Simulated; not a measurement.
**6 CH3CN in a periodic box: molecular dynamics**

Aim: see how the packed molecules move, order and perhaps react. The start is relaxed first. Runs: 80 steps of 0.5 fs under a Langevin thermostat at 350 K; 100 steps of 0.5 fs at constant energy, with velocities drawn for 350 K. The molecules were packed at random to 0.603 g/cm³.

Program: an electronic-structure code. Level of theory: DFT r2SCAN+D3(BJ), plane waves, PAW, scalar-relativistic, no spin polarisation. These are calculated values, not measurements.

## 1. Starting point

The cell holds 36 atoms (C12H18N6): a = 8.788 Å, b = 8.788 Å, c = 8.788 Å, α = 90.00°, β = 90.00°, γ = 90.00°.

Its coordinates follow in the input file.

## 2. Preparing the start

input.yaml reads:

```yaml
accuracy: low
crystal:
  lattice:
    - [8.78762, 0.0, 0.0]
    - [0.0, 8.78762, 0.0]
    - [0.0, 0.0, 8.78762]
  atoms:
    - { symbol: C, position: [0.2779132, 0.1956681, 0.4807006] }
    - { symbol: C, position: [0.1334426, 0.2247832, 0.5576058] }
    - { symbol: "N", position: [0.016908, 0.2482685, 0.6196401] }
    - { symbol: H, position: [0.3448178, 0.3001442, 0.474482] }
    - { symbol: H, position: [0.3429579, 0.1100807, 0.5429432] }
    - { symbol: H, position: [0.2573546, 0.1543308, 0.3653805] }
    - { symbol: C, position: [0.0270542, 0.8916112, 0.5104623] }
    - { symbol: C, position: [0.0203165, 0.887848, 0.6765174] }
    - { symbol: "N", position: [0.0148816, 0.8848124, 0.8104628] }
    - { symbol: H, position: [0.0151193, 1.0083962, 0.4698549] }
    - { symbol: H, position: [0.1358527, 0.8464196, 0.4710828] }
    - { symbol: H, position: [-0.0646146, 0.8229194, 0.4624163] }
    - { symbol: C, position: [0.6442863, 0.4454576, 0.3055114] }
    - { symbol: C, position: [0.6641259, 0.4490693, 0.1405047] }
    - { symbol: "N", position: [0.6801291, 0.4519825, 0.007405] }
    - { symbol: H, position: [0.5576811, 0.5275827, 0.3399376] }
    - { symbol: H, position: [0.6086956, 0.3321126, 0.3417929] }
    - { symbol: H, position: [0.7511854, 0.473893, 0.3620284] }
    - { symbol: C, position: [0.9198276, 0.8358056, 0.2061058] }
    - { symbol: C, position: [1.0684786, 0.7723039, 0.244891] }
    - { symbol: "N", position: [1.1883852, 0.7210814, 0.2761763] }
    - { symbol: H, position: [0.8785452, 0.9075704, 0.2987111] }
    - { symbol: H, position: [0.9282984, 0.9044609, 0.1029319] }
    - { symbol: H, position: [0.8380254, 0.744347, 0.1867701] }
    - { symbol: C, position: [0.4645675, 0.7320993, -0.0015399] }
    - { symbol: C, position: [0.4759381, 0.7409843, 0.1640669] }
    - { symbol: "N", position: [0.48511, 0.7481512, 0.2976508] }
    - { symbol: H, position: [0.5061667, 0.8372628, -0.0529238] }
    - { symbol: H, position: [0.5324933, 0.6371585, -0.0439956] }
    - { symbol: H, position: [0.3462755, 0.7150261, -0.0353875] }
    - { symbol: C, position: [0.1122383, 0.1955144, 0.9086765] }
    - { symbol: C, position: [0.088883, 0.1761015, 1.072113] }
    - { symbol: "N", position: [0.0700438, 0.1604425, 1.2039463] }
    - { symbol: H, position: [0.1101985, 0.3161826, 0.8792627] }
    - { symbol: H, position: [0.2220303, 0.1479798, 0.8752647] }
    - { symbol: H, position: [0.0224938, 0.1373485, 0.8454878] }
basis:
  ecutwfc: 500.0
kpoints:
  mp_grid: { grid: [1, 1, 1] }
hamiltonian:
  xc: r2scan
  dispersion: d3bj
scf:
  occupations: { method: fermi_dirac, width: 0.02 }
  lower_state_search: "off"
relax:
  f_tol: 0.3
  max_steps: 15
  adjacent_minimum: "off"
```

Started as:

```console
$ dft run input.yaml --threads 2 --pin off --max-ram 5120MiB --backend cpu --events-out ev --progress --plain --runs-dir out
```

The log of the run (excerpt; [...] marks lines left out):

```text
Warning: the engine holds no damping parameters fitted to this dispersion correction and functional, so the run takes those fitted to r2scan beside the three-body term, which d3bj leaves out (hamiltonian.dispersion, under Limitations)
settings of this run that can trade accuracy for cost: accuracy: low. Do not mix this run's numbers with those of runs without the same settings; the input reference describes each key
Warning: RAYON_NUM_THREADS=2 ignored (pool sized by the plan → 2); use --threads N
[...]
Pseudopotentials: kind: paw
Pseudopotential: C, paw, valence charge 4, recommended cutoff 500 eV (meta_gga), C.paw
Pseudopotential: N, paw, valence charge 5, recommended cutoff 500 eV (meta_gga), N.paw
Pseudopotential: H, paw, valence charge 1, recommended cutoff 500 eV (meta_gga), H.paw
Functional definition: r2SCAN
[...]
Bands: 84, of which v1, the nominal top of the filled ones, is band 48 counted from 1 (47 counted from 0)
Symmetry: 1 space group operations
Space group: P1 (ITA 1), of the structure as read, at distance tolerance 8.8e-5 Å
k-points: 1
[...]
SCF iter   1: F=-5613.426436 eV  HF=-5614.052022 eV  |F-HF|=6.26e-1  |Δ(HF+E_count)|=         —  Δρ=6.54e-3  dr2=3.85e-1  dr2_τ=3.58e0  ethr=1.77e-3  ⟨swp⟩=6.0  Hψ=386  notcnv=0  defer=12
[...]
relax step   1: F+E_penalty+E_count = -5613.63811201 eV  Δ(F+E_penalty+E_count) = +0.000e0 eV  max|allowed force component| = 3.211e0 eV/Å  Δτ_max = 0.0000 Å  (9 SCF iters, dr2 threshold 1.00e-4 eV, accepted)
[...]
relax step   5: F+E_penalty+E_count = -5615.44460347 eV  Δ(F+E_penalty+E_count) = -1.414e-1 eV  max|allowed force component| = 2.371e-1 eV/Å  Δτ_max = 0.2000 Å  (9 SCF iters, accepted)
[...]
relax step   6: F+E_penalty+E_count = -5615.55196992 eV  Δ(F+E_penalty+E_count) = -1.074e-1 eV  max|allowed force component| = 4.689e-1 eV/Å  Δτ_max = 0.1972 Å  (9 SCF iters, accepted)
[...]
```

## 3. More of the same log: start relaxed

Output, continued (excerpt; [...] marks lines left out):

```text
relax step   7: F+E_penalty+E_count = -5615.63146118 eV  Δ(F+E_penalty+E_count) = -7.949e-2 eV  max|allowed force component| = 5.331e-1 eV/Å  Δτ_max = 0.1944 Å  (7 SCF iters, dr2 threshold 1.00e-4 eV, accepted)
[...]
relax step  13: F+E_penalty+E_count = -5615.87186382 eV  Δ(F+E_penalty+E_count) = -2.169e-2 eV  max|allowed force component| = 1.614e-1 eV/Å  Δτ_max = 0.1395 Å  (6 SCF iters, dr2 threshold 1.00e-4 eV, accepted)
[...]
    - { symbol: H, position: [0.07822767744355134, 0.3961575130435966, 0.9943384205729752] }
    - { symbol: H, position: [0.13796059786442774, 0.22426332844742275, 0.902068462946369] }
    - { symbol: H, position: [-0.05525616418985263, 0.2812171890950215, 0.8951640907220335] }
settings of this run that can trade accuracy for cost: accuracy: low. Do not mix this run's numbers with those of runs without the same settings; the input reference describes each key
```

Run time: 3.5 min. Hardware: 2 threads of Arm Neoverse V2, shared host; peak memory 1.3 GiB.

The steps of the relaxation:

| step | energy from step 1 (eV/cell) | largest force component (eV/Å) |
| --- | --- | --- |
| 1 | 0.0000 | 3.2114 |
| 2 | -1.0397 | 0.4052 |
| 3 | -1.4410 | 0.5412 |
| 4 | -1.6651 | 0.3413 |
| 5 | -1.8065 | 0.2371 |
| 6 | -1.9139 | 0.4689 |
| 7 | -1.9933 | 0.5331 |
| 8 | -2.0661 | 0.6675 |
| 9 | -2.1308 | 0.5360 |
| 10 | -2.1651 | 0.5727 |
| 11 | -2.1779 | 0.8556 |
| 12 | -2.2121 | 0.5429 |
| 13 | -2.2338 | 0.1614 |
| 14 | -2.2338 | 0.1612 |

Step 1 is the start. Step 14 solves the same geometry again.


## 4. Run 1

80 steps of 0.5 fs under a Langevin thermostat at 350 K, from the relaxed start.

input.yaml reads:

```yaml
accuracy: low
crystal:
  lattice:
    - [8.78762, 0.0, 0.0]
    - [0.0, 8.78762, 0.0]
    - [0.0, 0.0, 8.78762]
  atoms:
    - { symbol: C, position: [0.27258739, 0.26084525, 0.45960785] }
    - { symbol: C, position: [0.13331451, 0.30260801, 0.53663971] }
    - { symbol: "N", position: [0.02207724, 0.33447197, 0.59857309] }
    - { symbol: H, position: [0.32503728, 0.36200719, 0.41007703] }
    - { symbol: H, position: [0.35135533, 0.20803473, 0.53996018] }
    - { symbol: H, position: [0.24600281, 0.18067909, 0.36869856] }
    - { symbol: C, position: [0.06273309, 0.86059238, 0.52322239] }
    - { symbol: C, position: [0.11188474, 0.9026314, 0.67460208] }
    - { symbol: "N", position: [0.15155808, 0.93553928, 0.79551505] }
    - { symbol: H, position: [0.02368908, 0.9607395, 0.46100561] }
    - { symbol: H, position: [0.15646794, 0.80822298, 0.46103791] }
    - { symbol: H, position: [-0.02975135, 0.77820845, 0.530485] }
    - { symbol: C, position: [0.73536246, 0.39822228, 0.34274888] }
    - { symbol: C, position: [0.71125977, 0.41917988, 0.18155573] }
    - { symbol: "N", position: [0.69125736, 0.43839619, 0.05310882] }
    - { symbol: H, position: [0.67422202, 0.48651873, 0.40485622] }
    - { symbol: H, position: [0.6949497, 0.28626146, 0.37760656] }
    - { symbol: H, position: [0.85616216, 0.40530761, 0.36936447] }
    - { symbol: C, position: [0.9051904, 0.7803435, 0.08825561] }
    - { symbol: C, position: [1.00600811, 0.67422083, 0.16303041] }
    - { symbol: "N", position: [1.08605024, 0.58900198, 0.22359511] }
    - { symbol: H, position: [0.87742757, 0.8733704, 0.16552644] }
    - { symbol: H, position: [0.96182304, 0.82801, -0.01147992] }
    - { symbol: H, position: [0.80136904, 0.72093392, 0.0543064] }
    - { symbol: C, position: [0.42026392, 0.72869931, 0.03367484] }
    - { symbol: C, position: [0.47404512, 0.73601143, 0.18905797] }
    - { symbol: "N", position: [0.51947112, 0.74153233, 0.31215907] }
    - { symbol: H, position: [0.44305627, 0.83565951, -0.0249754] }
    - { symbol: H, position: [0.47851778, 0.63600726, -0.02481855] }
    - { symbol: H, position: [0.29789387, 0.70853579, 0.03220001] }
    - { symbol: C, position: [0.04675919, 0.27937576, 0.96612304] }
    - { symbol: C, position: [0.01925634, 0.19560772, 1.10476743] }
    - { symbol: "N", position: [-0.00212732, 0.12778656, 1.21527821] }
    - { symbol: H, position: [0.07822768, 0.39615751, 0.99433842] }
    - { symbol: H, position: [0.1379606, 0.22426333, 0.90206846] }
    - { symbol: H, position: [-0.05525616, 0.28121719, 0.89516409] }
basis:
  ecutwfc: 500.0
kpoints:
  mp_grid: { grid: [1, 1, 1] }
hamiltonian:
  xc: r2scan
  dispersion: d3bj
scf:
  occupations: { method: fermi_dirac, width: 0.02 }
  lower_state_search: "off"
md:
  timestep: 0.5
  n_steps: 80
  ensemble: nvt_langevin
  temperature: 350.0
  initial_velocities: maxwell_boltzmann
  seed: 577170
  friction: 0.02
```

Started as:

```console
$ dft run input.yaml --threads 2 --pin off --max-ram 5120MiB --backend cpu --events-out ev --progress --plain --runs-dir out
```

The log of the run (excerpt; [...] marks lines left out):

```text
Warning: md: disabling space-group detection — thermal motion breaks the input geometry's symmetry, so no spatial operation reduces the k-mesh or symmetrises the density; time reversal is kept, so that k and −k are solved as one point where they differ and the mesh holds both, and exact [...]
Warning: the engine holds no damping parameters fitted to this dispersion correction and functional, so the run takes those fitted to r2scan beside the three-body term, which d3bj leaves out (hamiltonian.dispersion, under Limitations)
settings of this run that can trade accuracy for cost: accuracy: low. Do not mix this run's numbers with those of runs without the same settings; the input reference describes each key
[...]
Warning: RAYON_NUM_THREADS=2 ignored (pool sized by the plan → 2); use --threads N
[...]
Crystal: 36 atoms, lattice volume = 678.600 Å³
Basis set: ecut = 500 eV, 17077 PW (Γ), exchange–correlation on 216×216×216 points (27 copies of the dense FFT grid, shifted against one another)
Bands: 84, of which v1, the nominal top of the filled ones, is band 48 counted from 1 (47 counted from 0)
[... 1 set-up line as earlier in the session ...]
k-points: 1
[...]
SCF iter   1: F=-5615.702032 eV  HF=-5616.299778 eV  |F-HF|=5.98e-1  |Δ(HF+E_count)|=         —  Δρ=6.27e-3  dr2=3.18e-1  dr2_τ=3.86e0  ethr=1.77e-3  ⟨swp⟩=6.0  Hψ=383  notcnv=0  defer=15
[...]
md step     0: t =     0.00 fs  T =   340.3 K  F+E_penalty+E_count = -5615.87188523 eV  E_kin = 1.583435 eV  (11 SCF iters)
[...]
SCF iter   6: F=-5615.849276 eV  HF=-5615.849276 eV  |F-HF|=1.39e-7  |Δ(HF+E_count)|=   3.34e-6  Δρ=9.34e-6  dr2=7.24e-7  dr2_τ=8.99e-8  ethr=2.00e-9  ⟨swp⟩=2.0  Hψ=100  notcnv=0
```

## 5. More of the same log: dynamics from the start

The log, continued (excerpt; [...] marks lines left out):

```text
SCF iter   7: F=-5615.849277 eV  HF=-5615.849277 eV  |F-HF|=2.91e-8  |Δ(HF+E_count)|=   1.90e-7  Δρ=4.12e-6  dr2=1.27e-7  dr2_τ=1.80e-8  ethr=7.55e-10  ⟨swp⟩=2.0  Hψ=100  notcnv=0
[...]
md step     1: t =     0.50 fs  T =   334.5 K  F+E_penalty+E_count = -5615.84927673 eV  E_kin = 1.556498 eV  (8 SCF iters)
[...]
md step    17: t =     8.50 fs  T =   182.6 K  F+E_penalty+E_count = -5615.02596892 eV  E_kin = 0.849807 eV  (6 SCF iters)
[...]
  atom   6  H     -0.65628759    -0.66443705    -0.06616350
  atom   7  C      1.54845524    -0.17958722    -0.30792529
  atom   8  C      0.08821531     1.47704206     1.76227048
[...]
--- MD trajectory: 80 steps, t = 0.0 → 40.0 fs ---
  final state: T = 220.1 K   F+E_penalty+E_count = -5614.91394995 eV   E_kin = 1.024151 eV
settings of this run that can trade accuracy for cost: accuracy: low. Do not mix this run's numbers with those of runs without the same settings; the input reference describes each key
```

Wall time 17 min (2 threads of Arm Neoverse V2, shared host); peak memory 1.3 GiB.

(Continued in part 2 of 3.)
